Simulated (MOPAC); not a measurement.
# CH5BOSi (SMILES [SiH3]B1CO1) at MNDO

Aim: the electrostatic solvation energy at fixed shape (COSMO, hexane) of CH5BOSi at MNDO, from 2 runs. 

The results are computed with MOPAC 23.2.5.

8 further runs of the same task are left out: 1 that didn't finish, 7 set aside as unsound or not needed.

## (1) The system as given

The species is CH5BOSi (9 atoms), meant as a singlet with charge 0. As SMILES, `[SiH3]B1CO1`. The coordinates come from a GFN2-xTB relaxation.

Bond lengths: Si1–B2 1.948 Å, B2–C3 1.522 Å, B2–O4 1.320 Å, C3–O4 1.457 Å, Si1–H5 1.470 Å, Si1–H6 1.470 Å, Si1–H7 1.468 Å, C3–H8 1.084 Å, C3–H9 1.084 Å. Some angles: Si1–B2–C3 156.5°, Si1–B2–O4 142.2°, C3–B2–O4 61.2°, B2–C3–O4 52.6°, B2–O4–C3 66.2°, B2–Si1–H5 112.0°, B2–Si1–H6 111.4°, B2–Si1–H7 114.4°, B2–C3–H8 122.9°, B2–C3–H9 123.0°.

## (2) Energy and gradient at MNDO

File ch5bosi.mop:

```
MNDO 1SCF BONDS DISP GRADIENTS AUX(PRECISION=6) THREADS=1
CH5BOSi

Si -0.614860 1 1.059030 1 -1.029570 1
B 0.330830 1 -0.132180 1 0.186810 1
C 0.491770 1 -1.280490 1 1.172450 1
O 1.525690 1 -0.370830 1 0.695370 1
H -1.589790 1 0.338340 1 -1.860470 1
H -1.375830 1 2.081840 1 -0.297120 1
H 0.253850 1 1.784240 1 -1.964900 1
H 0.668130 1 -2.303780 1 0.861220 1
H 0.310190 1 -1.176160 1 2.236210 1
```

Started as:

```sh
$ mopac ch5bosi.mop
```

ch5bosi.out, cut to the lines that bear on the results:

```text
MOPAC v23.2.5
MNDO CALCULATION RESULTS
[...]
           Empirical Formula: C H5 O Si B  =     9 atoms
      MOLECULAR POINT GROUP   :   C1
[...]
     SCF FIELD WAS ACHIEVED
[...]
                              SUM =        -27.90581 KCAL/MOL = FINAL HEAT OF FORMATION
          TOTAL ENERGY            =       -678.14072 EV
          ELECTRONIC ENERGY       =      -1867.47415 EV
          CORE-CORE REPULSION     =       1189.33343 EV
          COSMO AREA              =        120.42 SQUARE ANGSTROMS
          COSMO VOLUME            =        107.34 CUBIC ANGSTROMS
          GRADIENT NORM           =        109.50712          =       36.50237 PER ATOM
          IONIZATION POTENTIAL    =         10.783866 EV
          HOMO LUMO ENERGIES (EV) =        -10.784  0.875
          NO. OF FILLED LEVELS    =         11
          MOLECULAR WEIGHT        =         71.9454         POINT GROUP:  C1
[...]
                             CARTESIAN COORDINATES
   1   Si       -0.614860000     1.059030000    -1.029570000
   2    B        0.330830000    -0.132180000     0.186810000
   3    C        0.491770000    -1.280490000     1.172450000
   4    O        1.525690000    -0.370830000     0.695370000
   5    H       -1.589790000     0.338340000    -1.860470000
   6    H       -1.375830000     2.081840000    -0.297120000
   7    H        0.253850000     1.784240000    -1.964900000
   8    H        0.668130000    -2.303780000     0.861220000
   9    H        0.310190000    -1.176160000     2.236210000
           Empirical Formula: C H5 O Si B  =     9 atoms
      MOLECULAR POINT GROUP   :   C1
[...]
              NET ATOMIC CHARGES AND DIPOLE CONTRIBUTIONS
  ATOM NO.   TYPE          CHARGE      No. of ELECS.   s-Pop       p-Pop
    1         Si           1.605162        2.3948     1.04580     1.34904
    2          B          -0.384636        3.3846     1.40826     1.97638
    3          C          -0.018617        4.0186     1.22660     2.79202
    4          O          -0.166997        6.1670     1.83739     4.32961
    5          H          -0.369405        1.3694     1.36941
    6          H          -0.367545        1.3675     1.36754
    7          H          -0.367837        1.3678     1.36784
    8          H           0.034841        0.9652     0.96516
    9          H           0.035033        0.9650     0.96497
 DIPOLE           X         Y         Z       TOTAL
 POINT-CHG.    -1.654     0.810    -1.128     2.160
 HYBRID         0.769    -0.827     0.885     1.434
 SUM           -0.886    -0.017    -0.243     0.919
[...]
 * JOB ENDED NORMALLY *
[...]
```

Wall time 0.02 s (1 thread of Arm Neoverse V2, shared host).

## (3) Energy and forces at MNDO (COSMO hexane)

File mol.mop:

```
1SCF GRADIENTS BONDS EPS=1.88 MNDO AUX(PRECISION=6) T=10M THREADS=1
MNDO gradient

Si
B 1 r2
C 2 r3 1 a3
O 2 r4 3 a4 1 d4
H 1 r5 2 a5 4 d5
H 1 r6 5 a6 2 d6
H 1 r7 5 a7 6 d7
H 3 r8 4 a8 2 d8
H 3 r9 8 a9 4 d9

r2 1.947535
r3 1.521842
a3 156.547110
r4 1.320332
a4 61.213140
d4 179.455410
r5 1.469788
a5 112.040610
d5 139.671510
r6 1.470272
a6 106.225760
d6 -121.917220
r7 1.468138
a7 105.934620
d7 -112.727820
r8 1.084015
a8 112.320850
d8 115.192790
r9 1.084178
a9 113.564940
d9 -128.839430
```

Started as:

```sh
$ mopac mol.mop
```

mol.out, cut to the lines that bear on the results:

```text
MOPAC v23.2.5
MNDO CALCULATION RESULTS
[...]
           Empirical Formula: C H5 O Si B  =     9 atoms
      MOLECULAR POINT GROUP   :   C1
[...]
     SCF FIELD WAS ACHIEVED
[...]
          FINAL HEAT OF FORMATION =        -29.75480 KCAL/MOL =    -124.49407 KJ/MOL
          VAN DER WAALS AREA      =        120.42 SQUARE ANGSTROMS
          DIELECTRIC ENERGY       =         -0.08322 EV
          COSMO AREA              =        120.42 SQUARE ANGSTROMS
          COSMO VOLUME            =        106.49 CUBIC ANGSTROMS
          GRADIENT NORM           =         90.79764          =       30.26588 PER ATOM
          IONIZATION POTENTIAL    =         10.767559 EV
          HOMO LUMO ENERGIES (EV) =        -10.768  0.927
          NO. OF FILLED LEVELS    =         11
          MOLECULAR WEIGHT        =         71.9454         POINT GROUP:  C1
[...]
              NET ATOMIC CHARGES AND DIPOLE CONTRIBUTIONS
  ATOM NO.   TYPE          CHARGE      No. of ELECS.   s-Pop       p-Pop
    1         Si           1.642803        2.3572     1.04084     1.31636
    2          B          -0.371079        3.3711     1.40937     1.96171
    3          C          -0.021683        4.0217     1.22743     2.79425
    4          O          -0.184245        6.1842     1.83674     4.34750
    5          H          -0.380981        1.3810     1.38098
    6          H          -0.378584        1.3786     1.37858
    7          H          -0.378992        1.3790     1.37899
    8          H           0.036265        0.9637     0.96374
    9          H           0.036497        0.9635     0.96350
 DIPOLE           X         Y         Z       TOTAL
 POINT-CHG.    -2.028     0.873     0.037     2.208
 HYBRID         1.437    -0.094    -0.007     1.441
 SUM           -0.591     0.779     0.030     0.978
[...]
 * JOB ENDED NORMALLY *
[...]
```

Run time: 0.02 s. Hardware: 1 thread of Arm Neoverse V2, shared host.

## (4) Summary of results

Level: MNDO.

| quantity | value |
| --- | --- |
| gas phase: total energy | -24.92121 Eh |
| gas phase: dipole moment | 0.92 D |
| gas phase: HOMO energy | -10.78 eV |
| gas phase: LUMO energy | 0.88 eV |
| gas phase: HOMO–LUMO gap | 11.66 eV |
| gas phase: heat of formation at this unrelaxed shape | -27.9 kcal/mol |
| gas phase: largest force on an atom | 2.707 eV/Å |
| COSMO, hexane: dipole moment | 0.98 D |
| COSMO, hexane: HOMO energy | -10.77 eV |
| COSMO, hexane: LUMO energy | 0.93 eV |
| COSMO, hexane: HOMO–LUMO gap | 11.70 eV |
| COSMO, hexane: heat of formation | -29.8 kcal/mol |
| energy change from gas to solvent at fixed shape | -0.080 eV |

**Reading.** The solvent model (COSMO, hexane) lowers the energy by 0.08 eV (−7.7 kJ/mol) at the same shape. It holds the electrostatic part alone, without cavity or dispersion terms. The largest force (gas phase) is 2.71 eV/Å: the shape isn't a stationary point for this species at this level.
